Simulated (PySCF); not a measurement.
# One shape, several levels: SnCl2 (SMILES [Cl][Sn][Cl])

Wanted: a comparison of 6 runs (SVWN5/STO-6G, UPBE0/STO-6G, r2SCAN/STO-6G, wB97X-V/STO-6G, UMP2/STO-6G, FCI/STO-6G) of SnCl2. Input form: a Python script.

The calculation is run with PySCF 2.14.0.

6 further runs of the same task are left out: 2 that didn't finish, 4 set aside as unsound or not needed.

## Step 1: The structure to begin with

SnCl2: 3 atoms, total charge 0, spin state singlet. As SMILES, `[Cl][Sn][Cl]`. One bond was lengthened or shortened from a relaxed shape.

Bond lengths: Sn1–Cl2 2.853 Å, Sn1–Cl3 2.377 Å. Angles: Cl2–Sn1–Cl3 99.5°.

## Step 2: The energy at SVWN5/STO-6G (run 1)

job.py

```python
from pyscf import gto, dft

mol = gto.Mole()
mol.atom = '''
Sn    -0.673901    -0.009048    -2.518400
Cl     3.425318    -0.035943     0.984585
Cl    -4.117776     0.053955     0.366191
'''
mol.charge = 0
mol.basis = 'sto-6g'
mol.unit = 'bohr'
mol.verbose = 3
mol.max_memory = 1860
mol.build()

ks = dft.RKS(mol, xc='svwn')
ks.grids.level = 5
ks.conv_tol = 1e-10
ks.kernel()
if not ks.converged:
    ks = ks.newton().run(ks.mo_coeff, ks.mo_occ)

e_final = ks.e_tot
print(f'total energy: {e_final:.8f} hartree')
```

Command:

```sh
$ OMP_NUM_THREADS=1 python job.py
```

The program printed:

```text
converged SCF energy = -6904.85934243248
total energy: -6904.85934243 hartree
```

It took 6.6 s on 1 thread of Intel Xeon Platinum 8375C at 2.90GHz (Ice Lake), shared host; peak memory 0.17 GiB.

## Step 3: The energy at UPBE0/STO-6G (run 2)

mol.xyz

```xyz
3
Cl2Sn
Sn    -0.356613    -0.004788    -1.332680
Cl     1.812600    -0.019020     0.521020
Cl    -2.179033     0.028552     0.193780
```

run.py

```python
from pyscf import gto, dft

mol = gto.M(
    atom='mol.xyz',
    spin=0,
    basis='sto-6g',
    verbose=4,
    charge=0,
    max_memory=1860,
)

myscf = dft.UKS(mol, xc='pbe0')
myscf.conv_tol = 1e-10
myscf.grids.level = 5
myscf.kernel()
if not myscf.converged:
    myscf = myscf.newton().run(myscf.mo_coeff, myscf.mo_occ)
for _ in range(3):
    mo, _, stable, _ = myscf.stability(return_status=True)
    if stable:
        break
    myscf.kernel(myscf.make_rdm1(mo, myscf.mo_occ))

e_final = myscf.e_tot
print('Final energy', e_final)
```

Command:

```sh
$ OMP_NUM_THREADS=1 python run.py
```

The program printed:

```text
PySCF version 2.14.0

[INPUT] num. atoms = 3
[INPUT] num. electrons = 84
[INPUT] charge = 0
[INPUT] spin (= nelec alpha-beta = 2S) = 0
[INPUT] symmetry False subgroup None
[INPUT] Mole.unit = angstrom
[INPUT] Symbol           X                Y                Z      unit          X                Y                Z       unit  Magmom
[INPUT]  1 Sn    -0.356613000000  -0.004788000000  -1.332680000000 AA   -0.673900902460  -0.009048008684  -2.518400211685 Bohr   0.0
[INPUT]  2 Cl     1.812600000000  -0.019020000000   0.521020000000 AA    3.425317573387  -0.035942590889   0.984585105421 Bohr   0.0
[INPUT]  3 Cl    -2.179033000000   0.028552000000   0.193780000000 AA   -4.117775586389   0.053955460309   0.366191128418 Bohr   0.0

nuclear repulsion = 385.011385937041
number of shells = 21
number of NR pGTOs = 270
number of NR cGTOs = 45
basis = sto-6g
ecp = {}

[... 78 lines left out ...]
converged SCF energy = -6913.21620157476  <S^2> = 1.563194e-12  2S+1 = 1
[... 2 lines left out ...]
Final energy -6913.216201574756
```

It took 25 s on 1 thread of Intel Xeon Platinum 8375C at 2.90GHz (Ice Lake), shared host; peak memory 0.39 GiB.

Runs 3 to 4 aren't shown in full; the table further down has their settings and results.

## Step 4: The energy at UMP2/STO-6G (run 5)

calc.py

```python
from pyscf import gto, scf, mp

mol = gto.M(
    atom='''
Sn      -0.356613      -0.004788      -1.332680
Cl       1.812600      -0.019020       0.521020
Cl      -2.179033       0.028552       0.193780
''',
    basis='sto-6g',
    spin=0,
    max_memory=1860,
    verbose=4,
)

mf = scf.UHF(mol)
mf.conv_tol = 1e-10
mf.kernel()
if not mf.converged:
    mf = mf.newton().run(mf.mo_coeff, mf.mo_occ)
for _ in range(3):
    mo, _, stable, _ = mf.stability(return_status=True)
    if stable:
        break
    mf.kernel(mf.make_rdm1(mo, mf.mo_occ))

pt = mp.MP2(mf, frozen=28).run()
e_tot = pt.e_tot
print('E(%s) = %.9f' % ('MP2', e_tot))
```

Command:

```sh
$ OMP_NUM_THREADS=1 python calc.py
```

The program printed:

```text
PySCF version 2.14.0

[INPUT] num. atoms = 3
[INPUT] num. electrons = 84
[INPUT] charge = 0
[INPUT] spin (= nelec alpha-beta = 2S) = 0
[INPUT] symmetry False subgroup None
[INPUT] Mole.unit = angstrom
[INPUT] Symbol           X                Y                Z      unit          X                Y                Z       unit  Magmom
[INPUT]  1 Sn    -0.356613000000  -0.004788000000  -1.332680000000 AA   -0.673900902460  -0.009048008684  -2.518400211685 Bohr   0.0
[INPUT]  2 Cl     1.812600000000  -0.019020000000   0.521020000000 AA    3.425317573387  -0.035942590889   0.984585105421 Bohr   0.0
[INPUT]  3 Cl    -2.179033000000   0.028552000000   0.193780000000 AA   -4.117775586389   0.053955460309   0.366191128418 Bohr   0.0

nuclear repulsion = 385.011385937041
number of shells = 21
number of NR pGTOs = 270
number of NR cGTOs = 45
basis = sto-6g
ecp = {}

[... 73 lines left out ...]
converged SCF energy = -6910.37078693692  <S^2> = 5.6672889e-11  2S+1 = 1
[... 68 lines left out ...]
converged SCF energy = -6910.3718741688  <S^2> = 0.21684672  2S+1 = 1.3665237
[... 3 lines left out ...]
******** <class 'pyscf.mp.ump2.UMP2'> ********
nocc = (np.int64(14), np.int64(14)), nmo = (17, 17)
frozen orbitals 28
E(UMP2) = -6910.40350342247  E_corr = -0.0316292536736925
E(SCS-UMP2) = -6910.40699328529  E_corr = -0.0351191164850757
E_corr(same-spin) = -0.00327229375771771
E_corr(oppo-spin) = -0.0283569599159748
E(MP2) = -6910.403503422
```

Wall time 4.5 s (1 thread of Intel Xeon Platinum 8375C at 2.90GHz (Ice Lake), shared host); peak memory 0.13 GiB.

## Step 5: The energy at FCI/STO-6G (run 6)

job.py

```python
from pyscf import gto, mcscf
from pyscf import fci

system = gto.M(
    atom='Sn -0.356613 -0.004788 -1.332680; Cl 1.812600 -0.019020 0.521020; Cl -2.179033 0.028552 0.193780',
    max_memory=1860,
    verbose=4,
    basis='sto-6g',
)

hf = system.RHF()
hf.conv_tol = 1e-10
hf.kernel()
if not hf.converged:
    hf = hf.newton().run(hf.mo_coeff, hf.mo_occ)

cas = mcscf.CASCI(hf, hf.mo_coeff.shape[-1] - 28, (system.nelec[0] - 28, system.nelec[1] - 28))  # full CI above the frozen core
cas.fcisolver = fci.direct_spin0.FCI(system)  # even spin states alone
cas.kernel()
print('<S^2> = %.4f' % cas.fcisolver.spin_square(cas.ci, cas.ncas, cas.nelecas)[0])
energy = cas.e_tot
print(f'total energy: {energy:.8f} hartree')
```

Command:

```sh
$ OMP_NUM_THREADS=1 python job.py
```

The program printed:

```text
PySCF version 2.14.0

[INPUT] num. atoms = 3
[INPUT] num. electrons = 84
[INPUT] charge = 0
[INPUT] spin (= nelec alpha-beta = 2S) = 0
[INPUT] symmetry False subgroup None
[INPUT] Mole.unit = angstrom
[INPUT] Symbol           X                Y                Z      unit          X                Y                Z       unit  Magmom
[INPUT]  1 Sn    -0.356613000000  -0.004788000000  -1.332680000000 AA   -0.673900902460  -0.009048008684  -2.518400211685 Bohr   0.0
[INPUT]  2 Cl     1.812600000000  -0.019020000000   0.521020000000 AA    3.425317573387  -0.035942590889   0.984585105421 Bohr   0.0
[INPUT]  3 Cl    -2.179033000000   0.028552000000   0.193780000000 AA   -4.117775586389   0.053955460309   0.366191128418 Bohr   0.0

nuclear repulsion = 385.011385937041
number of shells = 21
number of NR pGTOs = 270
number of NR cGTOs = 45
basis = sto-6g
ecp = {}

******** <class 'pyscf.scf.hf.RHF'> ********
method = RHF
initial guess = minao
damping factor = 0
level_shift factor = 0
DIIS = <class 'pyscf.scf.diis.CDIIS'>
diis_start_cycle = 1
diis_space = 8
diis_damp = 0
SCF conv_tol = 1e-10
SCF conv_tol_grad = None
SCF max_cycles = 50
direct_scf = True
direct_scf_tol = 1e-13
Set gradient conv threshold to 1e-05
Initial guess from minao.
init E= -6894.93848091474
  HOMO = -0.574153445796502  LUMO = -0.345810579497403  gap/eV = 6.21353
cycle= 1 E= -6910.3394005183  delta_E= -15.4  |g|= 0.235  |ddm|= 2.02
  HOMO = -0.240068525365058  LUMO = 0.038744010393892  gap/eV = 7.58688
cycle= 2 E= -6910.36906160096  delta_E= -0.0297  |g|= 0.0382  |ddm|= 0.663
  HOMO = -0.262587715101354  LUMO = 0.0722578156554822  gap/eV = 9.11161
cycle= 3 E= -6910.37052399397  delta_E= -0.00146  |g|= 0.0116  |ddm|= 0.136
  HOMO = -0.264871965787882  LUMO = 0.0679951547609157  gap/eV = 9.05778
cycle= 4 E= -6910.37074801822  delta_E= -0.000224  |g|= 0.00426  |ddm|= 0.0588
  HOMO = -0.264383761039538  LUMO = 0.0694890151343524  gap/eV = 9.08514
cycle= 5 E= -6910.37078619198  delta_E= -3.82e-05  |g|= 0.000627  |ddm|= 0.0315
  HOMO = -0.264408920132077  LUMO = 0.0695476570203956  gap/eV = 9.08742
cycle= 6 E= -6910.37078691619  delta_E= -7.24e-07  |g|= 0.000106  |ddm|= 0.0037
  HOMO = -0.264385172848672  LUMO = 0.0695508484928433  gap/eV = 9.08686
cycle= 7 E= -6910.37078693629  delta_E= -2.01e-08  |g|= 1.95e-05  |ddm|= 0.000621
  HOMO = -0.264383450966299  LUMO = 0.0695533100614984  gap/eV = 9.08688
cycle= 8 E= -6910.37078693691  delta_E= -6.17e-10  |g|= 2.46e-06  |ddm|= 0.000108
  HOMO = -0.264383242729274  LUMO = 0.069553182748274  gap/eV = 9.08687
cycle= 9 E= -6910.37078693691  delta_E= -1.82e-12  |g|= 6.6e-07  |ddm|= 1.25e-05
  HOMO = -0.264383176927096  LUMO = 0.0695532884116498  gap/eV = 9.08687
Extra cycle  E= -6910.37078693691  delta_E= -1.82e-12  |g|= 3.18e-07  |ddm|= 2.47e-06
converged SCF energy = -6910.37078693691

******** <class 'pyscf.mcscf.casci.CASCI'> ********
CAS (14e+14e, 17o), ncore = 28, nvir = 0
natorb = False
canonicalization = True
sorting_mo_energy = False
******** <class 'pyscf.fci.direct_spin0.FCISolver'> ********
max. cycles = 100
conv_tol = 1e-10
davidson only = False
linear dependence = 1e-14
level shift = 0.001
max iter space = 12
nroots = 1
pspace_size = 400
spin = None
Density matrix diagonal elements [1.9990908  1.99990132 1.99986926 1.99992215 1.99993098 1.99944014
 1.99895237 1.97360349 1.99394359 1.98941744 1.95955331 1.99032788
 1.99660722 1.9142276  0.07820846 0.07286355 0.03414045]
CASCI converged
CASCI E = -6910.42504926900  E(CI) = -144.616415650215  S^2 = 0.0000000
<S^2> = 0.0000
total energy: -6910.42504927 hartree
```

Run time: 12 s. Hardware: 1 thread of Intel Xeon Platinum 8375C at 2.90GHz (Ice Lake), shared host; peak memory 0.23 GiB.

## Step 6: The series

```csv
run,level,follow instability,nlc grid,energy (Eh),dipole moment (D) of the reference,HOMO energy (eV),LUMO energy (eV),wall time
1,SVWN5/STO-6G,–,–,-6904.859342,4.02,-3.88,-2.13,6.6 s
2,UPBE0/STO-6G,yes,–,-6913.216202,4.63,-5.10,-1.40,25 s
3,r2SCAN/STO-6G,–,–,-6913.965033,4.41,-4.08,-1.98,11 s
4,wB97X-V/STO-6G,–,1,-6913.383022,4.92,-7.18,0.67,66 s
5,UMP2/STO-6G,yes,–,-6910.403503,5.70,-7.36,2.15,4.5 s
6,FCI/STO-6G,–,–,-6910.425049,5.48,-7.19,1.89,12 s
```

## Step 7: What came out

| quantity | value |
| --- | --- |
| run 6: total energy | -6910.42505 Eh |
| run 6: dipole moment (Hartree–Fock density) | 5.48 D |
| run 6: HOMO energy (Hartree–Fock orbitals) | -7.19 eV |
| run 6: LUMO energy (Hartree–Fock orbitals) | 1.89 eV |
| run 6: HOMO–LUMO gap (Hartree–Fock orbitals) | 9.09 eV |
| run 6: correlation energy (28 core orbitals frozen) | -54.3 mEh |

**Reading.** Against full CI in this basis: UMP2 +21.5 mEh. Over runs 1, 2, 3, 4 the dipole moment (its size) runs from 4.02 D (SVWN5/STO-6G) to 4.92 D (wB97X-V/STO-6G). Over runs 1, 2, 3, 4 the HOMO–LUMO gap runs from 1.75 eV (SVWN5/STO-6G) to 7.84 eV (wB97X-V/STO-6G). Totals of different functionals can't be ranked against each other. In runs 1, 2, 3, 4, 5, 6 the basis is minimal, so the values are rough. In runs 1, 2, 3, 4, 5, 6 relativity is left out where basis or elements ask for it. Spin contamination of the reference: run 5 ⟨S²⟩ = 0.22. All runs together took 2.1 min, the longest 66 s.
